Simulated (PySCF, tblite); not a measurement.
# C₁₀H₁₀Fe: changes of charge, part 2 of 2

tblite 0.8.0 and PySCF 2.14.0. Atoms count from 0.

### 10 Single point (C10H10Fe+ (doublet)): TPSS-D3(BJ)/ma-def2-SVP in acetonitrile

Geometry: PBE0-D3(BJ)/def2-SVP.

What the job is given:

```
{"job": {"kind": "sp", "xc": "TPSS", "basis": "ma-def2-SVP", "d3": "d3bj", "grid": 3, "solvent": "acetonitrile"}, "charge": 1, "multiplicity": 2}
Fe    -0.002085     0.003936    -0.000460
C      1.202683    -0.000421     1.761993
C      0.377742     1.153263     1.717496
C     -0.980490     0.724463     1.655781
C     -0.987033    -0.704961     1.658772
C      0.366789    -1.146090     1.722546
C      1.204666     0.002106    -1.761241
C      0.374618     1.152274    -1.719956
C     -0.981820     0.717790    -1.658545
C     -0.982312    -0.711674    -1.658558
C      0.373589    -1.147170    -1.720175
H      2.292828    -0.005696     1.774695
H      0.725042     2.186384     1.709415
H     -1.856501     1.371453     1.621180
H     -1.868898    -1.344053     1.625808
H      0.704226    -2.182512     1.717501
H      2.294825     0.001558    -1.772900
H      0.717398     2.186924    -1.713183
H     -1.860585     1.361140    -1.625961
H     -1.861540    -1.354379    -1.625515
H      0.715525    -2.182106    -1.712662
```

Log:

```text
final grid: 260168 points
cycle   1  E = -1650.4318439913  dE =  7.471e-04  |g| = 6.256e-02  |ddm| = 1.540e+00
cycle   2  E = -1650.3504386562  dE =  8.141e-02  |g| = 5.159e-01  |ddm| = 9.644e-01
cycle   3  E = -1650.4330844022  dE = -8.265e-02  |g| = 1.758e-02  |ddm| = 7.975e-01
cycle   4  E = -1650.4332276479  dE = -1.432e-04  |g| = 9.979e-04  |ddm| = 6.222e-02
cycle   5  E = -1650.4332279221  dE = -2.742e-07  |g| = 7.034e-04  |ddm| = 4.923e-03
cycle   6  E = -1650.4332281662  dE = -2.441e-07  |g| = 2.086e-04  |ddm| = 3.424e-03
cycle   7  E = -1650.4332281864  dE = -2.019e-08  |g| = 6.241e-05  |ddm| = 7.281e-04
cycle   8  E = -1650.4332281880  dE = -1.656e-09  |g| = 8.626e-06  |ddm| = 1.932e-04
converged SCF energy = -1650.4332281880
```

Wall time 2.3 min (1 thread of Arm Neoverse V2, shared host); peak memory 1.4 GiB.

### 11 Single point (C₁₀H₁₀Fe): TPSS-D3(BJ)/ma-def2-SVP in dichloromethane

Geometry: PBE0-D3(BJ)/def2-SVP.

What the job is given:

```
{"job": {"kind": "sp", "xc": "TPSS", "basis": "ma-def2-SVP", "d3": "d3bj", "grid": 3, "solvent": "dichloromethane"}, "charge": 0, "multiplicity": 1}
Fe     0.000321     0.001711     0.000374
C      1.211434    -0.000304     1.638148
C      0.376095     1.155187     1.635854
C     -0.980919     0.717968     1.634323
C     -0.984428    -0.707779     1.635260
C      0.370408    -1.151654     1.637345
C      1.212814     0.001082    -1.637397
C      0.374985     1.154611    -1.636754
C     -0.980939     0.714428    -1.636074
C     -0.981281    -0.711200    -1.635850
C      0.374426    -1.152037    -1.636375
H      2.300191    -0.003008     1.619510
H      0.715138     2.189793     1.615236
H     -1.860150     1.359983     1.611914
H     -1.866789    -1.345515     1.613711
H      0.704361    -2.187940     1.618152
H      2.301558     0.000811    -1.617774
H      0.711723     2.189982    -1.616711
H     -1.861608     1.354517    -1.614996
H     -1.862252    -1.350867    -1.614579
H      0.710647    -2.187569    -1.616088
```

Log:

```text
final grid: 260168 points
cycle   1  E = -1650.6079330731  dE = -2.422e-04  |g| = 2.342e-02  |ddm| = 1.413e+00
cycle   2  E = -1650.6066977628  dE =  1.235e-03  |g| = 9.498e-02  |ddm| = 3.394e-01
cycle   3  E = -1650.6074317116  dE = -7.339e-04  |g| = 6.532e-02  |ddm| = 3.732e-01
cycle   4  E = -1650.6080758422  dE = -6.441e-04  |g| = 1.975e-03  |ddm| = 1.872e-01
cycle   5  E = -1650.6080766209  dE = -7.787e-07  |g| = 8.444e-04  |ddm| = 1.023e-02
cycle   6  E = -1650.6080767461  dE = -1.253e-07  |g| = 1.909e-04  |ddm| = 4.613e-03
cycle   7  E = -1650.6080767507  dE = -4.519e-09  |g| = 7.963e-05  |ddm| = 7.215e-04
converged SCF energy = -1650.6080767507
```

Wall time 74 s (1 thread of Arm Neoverse V2, shared host); peak memory 1.4 GiB.

### 12 Single point (C₁₀H₁₀Fe+ (doublet)): TPSS-D3(BJ)/ma-def2-SVP in dichloromethane

Geometry: PBE0-D3(BJ)/def2-SVP.

What the job is given:

```
{"job": {"kind": "sp", "xc": "TPSS", "basis": "ma-def2-SVP", "d3": "d3bj", "grid": 3, "solvent": "dichloromethane"}, "charge": 1, "multiplicity": 2}
Fe    -0.002085     0.003936    -0.000460
C      1.202683    -0.000421     1.761993
C      0.377742     1.153263     1.717496
C     -0.980490     0.724463     1.655781
C     -0.987033    -0.704961     1.658772
C      0.366789    -1.146090     1.722546
C      1.204666     0.002106    -1.761241
C      0.374618     1.152274    -1.719956
C     -0.981820     0.717790    -1.658545
C     -0.982312    -0.711674    -1.658558
C      0.373589    -1.147170    -1.720175
H      2.292828    -0.005696     1.774695
H      0.725042     2.186384     1.709415
H     -1.856501     1.371453     1.621180
H     -1.868898    -1.344053     1.625808
H      0.704226    -2.182512     1.717501
H      2.294825     0.001558    -1.772900
H      0.717398     2.186924    -1.713183
H     -1.860585     1.361140    -1.625961
H     -1.861540    -1.354379    -1.625515
H      0.715525    -2.182106    -1.712662
```

Log:

```text
final grid: 260168 points
cycle   1  E = -1650.4255380765  dE =  6.077e-04  |g| = 5.502e-02  |ddm| = 1.350e+00
cycle   2  E = -1650.3625051312  dE =  6.303e-02  |g| = 4.539e-01  |ddm| = 8.474e-01
cycle   3  E = -1650.4264979393  dE = -6.399e-02  |g| = 1.544e-02  |ddm| = 7.164e-01
cycle   4  E = -1650.4266109222  dE = -1.130e-04  |g| = 8.480e-04  |ddm| = 5.645e-02
cycle   5  E = -1650.4266110729  dE = -1.508e-07  |g| = 6.686e-04  |ddm| = 4.411e-03
cycle   6  E = -1650.4266112960  dE = -2.231e-07  |g| = 1.844e-04  |ddm| = 2.872e-03
cycle   7  E = -1650.4266113116  dE = -1.556e-08  |g| = 5.595e-05  |ddm| = 6.505e-04
cycle   8  E = -1650.4266113129  dE = -1.294e-09  |g| = 6.542e-06  |ddm| = 1.818e-04
converged SCF energy = -1650.4266113129
```

Run time: 2.4 min. Hardware: 1 thread of Arm Neoverse V2, shared host; peak memory 1.4 GiB.

### 13 Single point (C₁₀H₁₀Fe): TPSS-D3(BJ)/ma-def2-SVP in N,N-dimethylformamide

Geometry: PBE0-D3(BJ)/def2-SVP.

What the job is given:

```
{"job": {"kind": "sp", "xc": "TPSS", "basis": "ma-def2-SVP", "d3": "d3bj", "grid": 3, "solvent": "N,N-dimethylformamide"}, "charge": 0, "multiplicity": 1}
Fe     0.000321     0.001711     0.000374
C      1.211434    -0.000304     1.638148
C      0.376095     1.155187     1.635854
C     -0.980919     0.717968     1.634323
C     -0.984428    -0.707779     1.635260
C      0.370408    -1.151654     1.637345
C      1.212814     0.001082    -1.637397
C      0.374985     1.154611    -1.636754
C     -0.980939     0.714428    -1.636074
C     -0.981281    -0.711200    -1.635850
C      0.374426    -1.152037    -1.636375
H      2.300191    -0.003008     1.619510
H      0.715138     2.189793     1.615236
H     -1.860150     1.359983     1.611914
H     -1.866789    -1.345515     1.613711
H      0.704361    -2.187940     1.618152
H      2.301558     0.000811    -1.617774
H      0.711723     2.189982    -1.616711
H     -1.861608     1.354517    -1.614996
H     -1.862252    -1.350867    -1.614579
H      0.710647    -2.187569    -1.616088
```

Log:

```text
final grid: 260168 points
cycle   1  E = -1650.6087003964  dE = -3.474e-04  |g| = 2.621e-02  |ddm| = 1.646e+00
cycle   2  E = -1650.6074168718  dE =  1.284e-03  |g| = 9.713e-02  |ddm| = 3.800e-01
cycle   3  E = -1650.6079568789  dE = -5.400e-04  |g| = 7.868e-02  |ddm| = 4.084e-01
cycle   4  E = -1650.6088812909  dE = -9.244e-04  |g| = 2.275e-03  |ddm| = 2.167e-01
cycle   5  E = -1650.6088823082  dE = -1.017e-06  |g| = 9.530e-04  |ddm| = 1.135e-02
cycle   6  E = -1650.6088824667  dE = -1.586e-07  |g| = 2.320e-04  |ddm| = 5.785e-03
cycle   7  E = -1650.6088824738  dE = -7.047e-09  |g| = 8.121e-05  |ddm| = 8.530e-04
converged SCF energy = -1650.6088824738
```

Wall time 73 s (1 thread of Arm Neoverse V2, shared host); peak memory 1.4 GiB.

### 14 Single point (C₁₀H₁₀Fe+ (doublet)): TPSS-D3(BJ)/ma-def2-SVP in N,N-dimethylformamide

Geometry: PBE0-D3(BJ)/def2-SVP.

What the job is given:

```
{"job": {"kind": "sp", "xc": "TPSS", "basis": "ma-def2-SVP", "d3": "d3bj", "grid": 3, "solvent": "N,N-dimethylformamide"}, "charge": 1, "multiplicity": 2}
Fe    -0.002085     0.003936    -0.000460
C      1.202683    -0.000421     1.761993
C      0.377742     1.153263     1.717496
C     -0.980490     0.724463     1.655781
C     -0.987033    -0.704961     1.658772
C      0.366789    -1.146090     1.722546
C      1.204666     0.002106    -1.761241
C      0.374618     1.152274    -1.719956
C     -0.981820     0.717790    -1.658545
C     -0.982312    -0.711674    -1.658558
C      0.373589    -1.147170    -1.720175
H      2.292828    -0.005696     1.774695
H      0.725042     2.186384     1.709415
H     -1.856501     1.371453     1.621180
H     -1.868898    -1.344053     1.625808
H      0.704226    -2.182512     1.717501
H      2.294825     0.001558    -1.772900
H      0.717398     2.186924    -1.713183
H     -1.860585     1.361140    -1.625961
H     -1.861540    -1.354379    -1.625515
H      0.715525    -2.182106    -1.712662
```

Log:

```text
final grid: 260168 points
cycle   1  E = -1650.4319304129  dE =  7.490e-04  |g| = 6.267e-02  |ddm| = 1.543e+00
cycle   2  E = -1650.3502472988  dE =  8.168e-02  |g| = 5.167e-01  |ddm| = 9.661e-01
cycle   3  E = -1650.4331750738  dE = -8.293e-02  |g| = 1.761e-02  |ddm| = 7.986e-01
cycle   4  E = -1650.4333187674  dE = -1.437e-04  |g| = 1.001e-03  |ddm| = 6.230e-02
cycle   5  E = -1650.4333190441  dE = -2.768e-07  |g| = 7.039e-04  |ddm| = 4.931e-03
cycle   6  E = -1650.4333192885  dE = -2.444e-07  |g| = 2.089e-04  |ddm| = 3.433e-03
cycle   7  E = -1650.4333193087  dE = -2.023e-08  |g| = 6.249e-05  |ddm| = 7.289e-04
cycle   8  E = -1650.4333193104  dE = -1.648e-09  |g| = 8.666e-06  |ddm| = 1.934e-04
converged SCF energy = -1650.4333193104
```

Run time: 2.4 min. Hardware: 1 thread of Arm Neoverse V2, shared host; peak memory 1.4 GiB.

### 15 Changes of charge: TPSS-D3(BJ)/ma-def2-SVP

This step combines the energies above: geometries from PBE0-D3(BJ)/def2-SVP, zero-point and thermal terms from GFN2-xTB.

What the job is given:

```
{"job": {"kind": "rx", "dirs": [1], "deep": 6, "no_vertical": 1, "level": {"xc": "TPSS", "basis": "ma-def2-SVP", "d3": "d3bj", "grid": 3, "solvents": ["acetonitrile", "dichloromethane", "N,N-dimethylformamide"]}}, "charge": 0, "multiplicity": 1}
Fe     0.000321     0.001711     0.000374
C      1.211434    -0.000304     1.638148
C      0.376095     1.155187     1.635854
C     -0.980919     0.717968     1.634323
C     -0.984428    -0.707779     1.635260
C      0.370408    -1.151654     1.637345
C      1.212814     0.001082    -1.637397
C      0.374985     1.154611    -1.636754
C     -0.980939     0.714428    -1.636074
C     -0.981281    -0.711200    -1.635850
C      0.374426    -1.152037    -1.636375
H      2.300191    -0.003008     1.619510
H      0.715138     2.189793     1.615236
H     -1.860150     1.359983     1.611914
H     -1.866789    -1.345515     1.613711
H      0.704361    -2.187940     1.618152
H      2.301558     0.000811    -1.617774
H      0.711723     2.189982    -1.616711
H     -1.861608     1.354517    -1.614996
H     -1.862252    -1.350867    -1.614579
H      0.710647    -2.187569    -1.616088
```

Output (the driver's rows laid out field by field):

```text
ionisation and electron attachment, TPSS-D3(BJ)/ma-def2-SVP // PBE0-D3(BJ)/def2-SVP

row 1
  change                  oxidation
  charge                  1
  multiplicity            2
  formula                 C10H10Fe
  kept                    yes
  pieces                  1
  point_group             C2v
  adiabatic_electronic_ev 6.6857
  adiabatic_ev            6.6682
  free_energy_ev          6.5865
  s2                      0.769
  bonds_moved             0 1 2.037 2.135; 0 6 2.038 2.135; 0 5 2.036 2.104; 0 10 2.037 2.103
  spin_on                 0 Fe 1.128
  charge_moved            0 Fe 0.239
  vertical_back_ev        6.5158
  relaxation_parent_ev    0.1699
  solution                solvent acetonitrile, absolute_potential_v 4.6803, solvation_parent_kj -13.92, solvation_ion_kj -197.84; solvent dichloromethane, absolute_potential_v 4.8387, solvation_parent_kj -11.83, solvation_ion_kj -180.47; solvent N,N-dimethylformamide, absolute_potential_v 4.6781, solvation_parent_kj -13.95, solvation_ion_kj -198.08
```

Wall time 52 min (1 thread of Arm Neoverse V2, shared host); peak memory 1.4 GiB.

### 16 What came out

What follows sums up all 2 parts.

| quantity | value |
| --- | --- |
| strongest single infrared mode (GFN2-xTB) | 3119 cm⁻¹, 133 km/mol |
| zero-point energy (GFN2-xTB) | 100.5 kcal/mol |

What this shows: All 57 modes are real, so the xTB geometry is a minimum. Unscaled tight-binding wavenumbers are off by several per cent, some by more. Its intensities can rank the bands wrongly.
